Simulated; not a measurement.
# P: a trial structure relaxed, part 3 of 4

The task: take a trial cell of P to zero force and stress.

DFT PBE, scalar-relativistic, plane waves, PAW.

**4. Full relaxation**

The end of the coarse run is made exact in the group found at a tolerance of 0.06 Å and reduced to its primitive cell, now 2 atoms.

input.yaml

```yaml
crystal:
  lattice:
    - [-1.6231674305, 1.7652450351, 3.304238161]
    - [1.6231674305, -1.7652450351, 3.304238161]
    - [1.6231674305, 1.7652450351, -3.304238161]
  atoms:
    - { symbol: P, position: [0.1138884108, 0.3638884108, 0.75] }
    - { symbol: P, position: [0.8861115892, 0.6361115892, 0.25] }
basis:
  ecutwfc: 420
kpoints:
  mp_grid: { grid: [22, 22, 22] }
hamiltonian:
  xc: pbe
scf:
  occupations: { method: gaussian, width: 0.1 }
output:
  forces: true
  stress: true
  eigenvalues: true
relax:
  adjacent_minimum: "off"
  f_tol: 0.01
  max_steps: 80
  cell: { stress_tol: 0.05 }
```

The run is started by

```console
$ dft run input.yaml --threads 1 --pin off --max-ram 2560MiB --backend cpu --events-out ev --progress --plain --runs-dir out
```

The program printed:

```text
Warning: RAYON_NUM_THREADS=1 ignored (pool sized by the plan → 1); use --threads N
Engine: dft, aarch64-unknown-linux-gnu
Pseudopotentials: kind: paw
Pseudopotential: P, paw, valence charge 5, recommended cutoff 420 eV (normal), P.paw
Functional definition: PBE
  parameter kappa = 0.804
  parameter beta = 0.06672455060314922
  exchange = pbe_x(kappa = kappa, mu = beta*pi^2/3)
  correlation = pbe_c(beta = beta)
Crystal: 2 atoms, lattice volume = 37.870 Å³
Basis set: ecut = 420 eV, 727 PW (Γ), exchange–correlation on 60×60×60 points (8 copies of the dense FFT grid, shifted against one another)
Bands: 9, of which v1, the nominal top of the filled ones, is band 5 counted from 1 (4 counted from 0)
Symmetry: 8 space group operations
Space group: Imma (ITA 74), of the structure as read, at distance tolerance 3.4e-5 Å
k-points: 1530 of 10648
Non-local potential: P, projectors of the file, l = 0: 2, l = 1: 2, l = 2: 2
PAW form: soft (Blöchl's): semilocal exchange-correlation on the pseudo side does not see the compensation charge
PAW one-centre angular grid: P, 110 points (default); XC on 64 Gauss nodes
Initial density: superposition of atomic densities (neutral atoms: chi_scale 0, normalization atom), corrected by the library's trained network
Initial wavefunctions: pseudopotential atomic-orbital guess
Functional: x = pbe(κ = 0.804, μ = 0.2195149727645171), c = pbe(β = 0.06672455060314922)
SCF iter   1: F=—  HF=-1510.695667 eV  |F-HF|=—  |Δ(HF+E_count)|=         —  Δρ=2.63e-3  dr2=1.92e-3  ethr=1.77e-3  ⟨swp⟩=6.6  Hψ=118849  notcnv=0
preconditioner: auto → Kerker (q_TF=auto, 2.185 Å⁻¹)  [metal: Δε(μ)=0.003 eV  Ē_g=10.376 eV  σ=0.100 eV  W_gap=0.02  n_scr=10 (ndim 8)  ℏωp=19.1 eV  f_vac=0.000  D(μ)=0.71/eV (n_scr^D=0)]
SCF iter   2: F=—  HF=-1510.695714 eV  |F-HF|=—  |Δ(HF+E_count)|=   4.69e-5  Δρ=1.61e-3  dr2=7.33e-4  ethr=1.92e-5  ⟨swp⟩=2.4  Hψ=32531  notcnv=0  defer=10
SCF iter   3: F=—  HF=-1510.695862 eV  |F-HF|=—  |Δ(HF+E_count)|=   1.48e-4  Δρ=2.18e-4  dr2=2.54e-5  ethr=7.33e-6  ⟨swp⟩=2.3  Hψ=21440  notcnv=0  defer=10
SCF iter   4: F=—  HF=-1510.695863 eV  |F-HF|=—  |Δ(HF+E_count)|=   1.16e-6  Δρ=1.22e-4  dr2=6.72e-6  ethr=2.54e-7  ⟨swp⟩=2.4  Hψ=18383  notcnv=0  defer=10
SCF iter   5: F=—  HF=-1510.695865 eV  |F-HF|=—  |Δ(HF+E_count)|=   2.31e-6  Δρ=2.22e-5  dr2=1.64e-7  ethr=6.72e-8  ⟨swp⟩=2.2  Hψ=21294  notcnv=0  defer=10
SCF iter   6: F=-1510.695866 eV  HF=-1510.695866 eV  |F-HF|=1.38e-10  |Δ(HF+E_count)|=   1.59e-7  Δρ=8.35e-6  dr2=2.03e-8  ethr=1.00e-9  ⟨swp⟩=8.1  Hψ=81139  notcnv=0
SCF 1 converged in 6 iterations: F = -1510.695866 eV  dr2 = 2.03e-8
relax step   1: F+E_penalty+E_count = -1510.69586560 eV  Δ(F+E_penalty+E_count) = +0.000e0 eV  max|allowed force component| = 5.491e-3 eV/Å  Δτ_max = 0.0000 Å  P = +0.037 GPa  Ω = 37.870 Å³  (6 SCF iters, dr2 threshold 1.00e-7 eV, accepted)
Crystal: 2 atoms, lattice volume = 37.841 Å³
Initial density: handed on by an earlier stage of this run
Initial wavefunctions: those handed on with the density
iter 1 solved again at ethr=3.91e-7 eV; its pass at ethr=3.10e-3 eV (dr2=3.91e-5 eV) is discarded
SCF iter   1: F=—  HF=-1510.695928 eV  |F-HF|=—  |Δ(HF+E_count)|=         —  Δρ=2.96e-4  dr2=4.16e-5  ethr=3.91e-7  ⟨swp⟩=3.3  Hψ=124610  notcnv=0
preconditioner: auto → Kerker (q_TF=auto, 2.186 Å⁻¹)  [metal: Δε(μ)=0.006 eV  Ē_g=10.379 eV  σ=0.100 eV  W_gap=0.03  n_scr=10 (ndim 8)  ℏωp=19.1 eV  f_vac=0.000  D(μ)=0.71/eV (n_scr^D=0)]
SCF iter   2: F=—  HF=-1510.695919 eV  |F-HF|=—  |Δ(HF+E_count)|=   9.44e-6  Δρ=1.74e-4  dr2=1.45e-5  ethr=3.91e-7  ⟨swp⟩=1.1  Hψ=14203  notcnv=0
SCF iter   3: F=-1510.695915 eV  HF=-1510.695915 eV  |F-HF|=3.48e-8  |Δ(HF+E_count)|=   4.16e-6  Δρ=2.19e-5  dr2=1.82e-7  ethr=2.00e-9  ⟨swp⟩=7.3  Hψ=100293  notcnv=0
SCF 2 converged in 3 iterations: F = -1510.695915 eV  dr2 = 1.82e-7
relax step   2: F+E_penalty+E_count = -1510.69591467 eV  Δ(F+E_penalty+E_count) = -4.907e-5 eV  max|allowed force component| = 2.838e-2 eV/Å  Δτ_max = 0.0007 Å  P = +0.042 GPa  Ω = 37.841 Å³  energy of the carried Pulay correction = +6.071e-6 eV  (3 SCF iters, dr2 threshold 2.00e-7 eV, accepted)
Crystal: 2 atoms, lattice volume = 37.878 Å³
iter 1 solved again at ethr=9.27e-8 eV; its pass at ethr=3.10e-3 eV (dr2=9.27e-6 eV) is discarded
SCF iter   1: F=—  HF=-1510.696002 eV  |F-HF|=—  |Δ(HF+E_count)|=         —  Δρ=1.47e-4  dr2=9.39e-6  ethr=9.27e-8  ⟨swp⟩=3.4  Hψ=124524  notcnv=0
SCF iter   2: F=—  HF=-1510.696000 eV  |F-HF|=—  |Δ(HF+E_count)|=   2.30e-6  Δρ=8.45e-5  dr2=3.14e-6  ethr=9.27e-8  ⟨swp⟩=1.1  Hψ=13967  notcnv=0
SCF iter   3: F=-1510.695999 eV  HF=-1510.695999 eV  |F-HF|=7.11e-9  |Δ(HF+E_count)|=   9.89e-7  Δρ=9.07e-6  dr2=3.80e-8  ethr=1.37e-9  ⟨swp⟩=6.6  Hψ=91694  notcnv=0
SCF 3 converged in 3 iterations: F = -1510.695999 eV  dr2 = 3.80e-8
relax step   3: F+E_penalty+E_count = -1510.69599908 eV  Δ(F+E_penalty+E_count) = -8.440e-5 eV  max|allowed force component| = 1.835e-2 eV/Å  Δτ_max = 0.0007 Å  P = +0.019 GPa  Ω = 37.878 Å³  energy of the carried Pulay correction = +1.094e-7 eV  (3 SCF iters, dr2 threshold 1.37e-7 eV, accepted)
[... from here on, the SCF cycles and remarks between the steps are left out ...]
relax step   4: F+E_penalty+E_count = -1510.69606414 eV  Δ(F+E_penalty+E_count) = -6.506e-5 eV  max|allowed force component| = 9.689e-3 eV/Å  Δτ_max = 0.0020 Å  P = +0.027 GPa  Ω = 37.934 Å³  energy of the carried Pulay correction = -7.110e-6 eV  (4 SCF iters, dr2 threshold 2.10e-8 eV, accepted)
relax step   5: F+E_penalty+E_count = -1510.69628241 eV  Δ(F+E_penalty+E_count) = -2.183e-4 eV  max|allowed force component| = 9.634e-3 eV/Å  Δτ_max = 0.0067 Å  P = +0.081 GPa  Ω = 38.199 Å³  energy of the carried Pulay correction = -4.165e-5 eV  (5 SCF iters, dr2 threshold 5.25e-8 eV, accepted)
relax step   6: F+E_penalty+E_count = -1510.69486161 eV  Δ(F+E_penalty+E_count) = +1.421e-3 eV  max|allowed force component| = 1.778e-1 eV/Å  Δτ_max = 0.0384 Å  P = +0.562 GPa  Ω = 40.095 Å³  energy of the carried Pulay correction = -2.818e-4 eV  (6 SCF iters, dr2 threshold 1.97e-7 eV, rejected (line search))
relax step   7: F+E_penalty+E_count = -1510.69669644 eV  Δ(F+E_penalty+E_count) = -4.140e-4 eV  max|allowed force component| = 1.627e-3 eV/Å  Δτ_max = 0.0102 Å  P = -0.135 GPa  Ω = 38.884 Å³  energy of the carried Pulay correction = -1.302e-4 eV  (8 SCF iters, accepted)
relax step   8: F+E_penalty+E_count = -1510.69685306 eV  Δ(F+E_penalty+E_count) = -1.566e-4 eV  max|allowed force component| = 8.470e-2 eV/Å  Δτ_max = 0.0192 Å  P = +0.279 GPa  Ω = 39.956 Å³  energy of the carried Pulay correction = -2.642e-4 eV  (5 SCF iters, dr2 threshold 2.00e-7 eV, accepted)
relax step   9: F+E_penalty+E_count = -1510.69759198 eV  Δ(F+E_penalty+E_count) = -7.389e-4 eV  max|allowed force component| = 2.171e-3 eV/Å  Δτ_max = 0.0089 Å  P = +0.004 GPa  Ω = 39.848 Å³  energy of the carried Pulay correction = -2.514e-4 eV  (4 SCF iters, dr2 threshold 2.00e-7 eV, accepted)
relax step  10: F+E_penalty+E_count = -1510.69760221 eV  Δ(F+E_penalty+E_count) = -1.023e-5 eV  max|allowed force component| = 2.401e-4 eV/Å  Δτ_max = 0.0005 Å  P = +0.006 GPa  Ω = 39.858 Å³  energy of the carried Pulay correction = -2.528e-4 eV  (4 SCF iters, dr2 threshold 8.07e-9 eV, accepted)
relax step  11: F+E_penalty+E_count = -1510.69813122 eV  Δ(F+E_penalty+E_count) = -5.290e-4 eV  max|allowed force component| = 1.989e-4 eV/Å  Δτ_max = 0.0000 Å  P = +0.037 GPa  Ω = 39.858 Å³  stress off target by 6.91e-2 GPa  SCF on the basis re-selected at this cell (its energy is not comparable with the rows above)  (4 SCF iters)
relax step  12: F+E_penalty+E_count = -1510.69815596 eV  Δ(F+E_penalty+E_count) = -2.474e-5 eV  max|allowed force component| = 2.760e-3 eV/Å  Δτ_max = 0.0039 Å  P = -0.049 GPa  Ω = 40.270 Å³  energy of the carried Pulay correction = -5.159e-5 eV  (5 SCF iters, dr2 threshold 1.19e-8 eV, accepted)
relax step  13: F+E_penalty+E_count = -1510.69815982 eV  Δ(F+E_penalty+E_count) = -3.859e-6 eV  max|allowed force component| = 4.990e-4 eV/Å  Δτ_max = 0.0004 Å  P = +0.014 GPa  Ω = 40.309 Å³  energy of the carried Pulay correction = -5.602e-5 eV  (3 SCF iters, dr2 threshold 2.76e-8 eV, accepted)
iter 1 solved again at ethr=4.22e-7 eV; its pass at ethr=3.10e-3 eV (dr2=4.22e-5 eV) is discarded
SCF iter   1: F=—  HF=-1510.698226 eV  |F-HF|=—  |Δ(HF+E_count)|=         —  Δρ=1.33e-5  dr2=3.03e-8  ethr=4.22e-7  ⟨swp⟩=3.9  Hψ=164410  notcnv=0
eigensolver tolerance schedule: the retry pair's looser diagonalisation over-reported the residual by 1392.86 of it (diagonalisation noise at 0.23 of the residual, at the tolerance the schedule requests for it); recorded, not acted on — ethr = c·dr2/N_el stays at c = 1.0e-1
preconditioner: auto → Kerker (q_TF=auto, 2.163 Å⁻¹)  [metal: Δε(μ)=0.006 eV  Ē_g=10.234 eV  σ=0.100 eV  W_gap=0.04  n_scr=10 (ndim 8)  ℏωp=18.5 eV  f_vac=0.000  D(μ)=0.77/eV (n_scr^D=0)]
SCF iter   2: F=—  HF=-1510.698226 eV  |F-HF|=—  |Δ(HF+E_count)|=   3.76e-7  Δρ=7.29e-6  dr2=1.14e-8  ethr=3.03e-10  ⟨swp⟩=3.3  Hψ=26296  notcnv=0
SCF iter   3: F=—  HF=-1510.698226 eV  |F-HF|=—  |Δ(HF+E_count)|=   3.86e-8  Δρ=1.40e-6  dr2=1.09e-9  ethr=1.14e-10  ⟨swp⟩=2.9  Hψ=21949  notcnv=0
SCF iter   4: F=—  HF=-1510.698226 eV  |F-HF|=—  |Δ(HF+E_count)|=  8.67e-10  Δρ=3.97e-7  dr2=5.45e-11  ethr=1.09e-11  ⟨swp⟩=2.7  Hψ=22520  notcnv=0
SCF iter   5: F=-1510.698226 eV  HF=-1510.698226 eV  |F-HF|=1.14e-12  |Δ(HF+E_count)|=  8.53e-11  Δρ=1.09e-7  dr2=4.46e-12  ethr=1.00e-12  ⟨swp⟩=9.1  Hψ=86105  notcnv=0
SCF 14 converged in 5 iterations: F = -1510.698226 eV  dr2 = 4.46e-12
relax step  14: F+E_penalty+E_count = -1510.69822609 eV  Δ(F+E_penalty+E_count) = -6.628e-5 eV  max|allowed force component| = 4.499e-4 eV/Å  Δτ_max = 0.0000 Å  P = +0.018 GPa  Ω = 40.309 Å³  stress off target by 3.59e-2 GPa  SCF on the basis re-selected at this cell (its energy is not comparable with the rows above)  (5 SCF iters)
basis re-selected at this cell: Δ(F+E_penalty+E_count) = -6.628e-5 eV, ΔP = +0.004 GPa vs the last step (what re-selecting the basis moved, of the pressure what is left beyond the Pulay correction that the steps carried, after the strain that the cell walked since its last selection, with what the two solves' SCF thresholds leave and, on support functions, any second-order correction that the steps lacked; it is no measure of the basis error at this ecutwfc). This SCF's stress stands 3.59e-2 GPa from its target on what of the cell is left free (relax.cell.stress_tol is 5.00e-2 GPa) and its largest allowed force component is 4.50e-4 eV/Å (relax.f_tol is 1.00e-2 eV/Å): within both
SCF converged after 5 iterations
Free energy (F): -1510.698226 eV
Harris-Foulkes:  -1510.698226 eV  (|F-HF|=1.14e-12)
Internal energy: -1510.694382 eV  (E = F + TS)
E sigma→0 (E₀):  -1510.696304 eV
Entropy (-TS):   -0.003844 eV (-1.922 meV/atom)
Fermi energy:    6.778687 eV
--- Per-component energies (eV) ---
  E_band       = 3.889057
  E_kinetic    = 138.608951
  E_local      = -136.099500  (includes V_loc(G=0)·N_el)
  E_nonlocal   = 67.691001
  E_hartree    = 34.334853
  E_xc         = -121.765237
  E_vxc        = -119.968822  (∫ρ·V_xc dr)
  E_paw        = -1138.592351  (= ΣΔE_a)
  E_vpaw       = -15.012273  (= ΣTr[D̂ρ^β])
  E_aug_tail   = 0.000007  (compensation charges beyond the density's cutoff)
  E_ewald      = -354.872107
  E_smearing   = -0.003844  (= −TS)
  E_closure    = -0.000000  (closes the sum)
  Σ components = -1510.698226   (vs F -1510.698226, Δ=0.00e0)
--- Forces (eV/Å), atoms counted from 1 ---
  atom   1  P      0.00000000     0.00000000     0.00044985
  atom   2  P      0.00000000    -0.00000000    -0.00044985
  max |Σ_I F_I| component: 5.42e-20 eV/Å
--- Stress (GPa, compression-positive) ---
        0.035904       0.000000       0.000000
        0.000000       0.007220      -0.000000
        0.000000      -0.000000       0.010461
  P = ⅓ Tr σ = 0.0179 GPa (0.179 kbar)
--- Band table (eV; the first three rows and the last of 1530) ---
  k-point 0: bands = ["-8.1912", "2.5424", "2.5724", "4.4871", "5.3030", "6.1282", "8.8913", "9.3000", "12.2707"]
  k-point 1: bands = ["-8.1532", "2.4635", "2.5160", "4.3348", "5.3145", "6.1488", "9.1459", "9.1753", "12.3886"]
  k-point 2: bands = ["-8.0393", "2.1475", "2.4409", "3.9608", "5.3457", "6.2333", "8.8690", "9.7925", "12.7329"]
  k-point 1529: bands = ["-6.6464", "-3.6244", "2.9178", "3.5892", "7.5125", "8.2457", "11.8035", "12.0535", "12.9660"]
--- Relaxed structure (12 steps of the walk, 11 accepted, 2 SCFs on fresh bases) ---
  F+E_penalty+E_count = -1510.69822609 eV   max|allowed force component| = 4.499e-4 eV/Å   (the final SCF, on the basis selected at the relaxed cell)
  cell:  # Å, volume = 40.3087 Å³
    - [-1.6180491812732096, 1.8619266063112714, 3.3449111112793775]
    - [1.6180491812732096, -1.8619266063112714, 3.3449111112793775]
    - [1.6180491812732096, 1.8619266063112714, -3.3449111112793775]
  atoms:
    - { symbol: P, position: [0.10890355958740777, 0.35890355958740777, 0.75] }
    - { symbol: P, position: [0.8910964404125921, 0.6410964404125922, 0.24999999999999997] }
```

Wall time 9.1 min (1 thread of Arm Neoverse V1, shared host); peak memory 0.91 GiB.

The steps of the relaxation:

| step | E - E(step 1) (eV/cell) | largest force component (eV/Å) | pressure (GPa) | volume (Å³) |
| --- | --- | --- | --- | --- |
| 1 | 0.0000 | 0.0055 | 0.04 | 37.87 |
| 2 | 0.0000 | 0.0284 | 0.04 | 37.84 |
| 3 | -0.0001 | 0.0184 | 0.02 | 37.88 |
| 4 | -0.0002 | 0.0097 | 0.03 | 37.93 |
| 5 | -0.0004 | 0.0096 | 0.08 | 38.20 |
| 6 | 0.0010 | 0.1778 | 0.56 | 40.10 |
| 7 | -0.0008 | 0.0016 | -0.13 | 38.88 |
| 8 | -0.0010 | 0.0847 | 0.28 | 39.96 |
| 9 | -0.0017 | 0.0022 | 0.00 | 39.85 |
| 10 | -0.0017 | 0.0002 | 0.01 | 39.86 |
| 11 | -0.0023 | 0.0002 | 0.04 | 39.86 |
| 12 | -0.0023 | 0.0028 | -0.05 | 40.27 |
| 13 | -0.0023 | 0.0005 | 0.01 | 40.31 |
| 14 | -0.0024 | 0.0004 | 0.02 | 40.31 |

Step 1 is the start. Steps 11, 14 each repeat the geometry before them on a plane-wave basis chosen anew, so the energy can jump there without any move. Step 6 was tried and not accepted.

Lengths and angles in the start's conventional setting:

|  | before | after | change |
| --- | --- | --- | --- |
| a (Å) | 3.246 | 3.236 | -0.3 % |
| b (Å) | 3.530 | 3.724 | +5.5 % |
| c (Å) | 6.608 | 6.690 | +1.2 % |
| volume (Å³/atom) | 18.94 | 20.15 | +6.4 % |
| shortest distance (Å) | 2.214 | 2.177 | -1.6 % |
| space group (0.01 Å) | Imma | Imma | same |

The run keeps the 8 symmetry operations of the start, so it could not have lowered the symmetry.

[end of part 3 of 4]
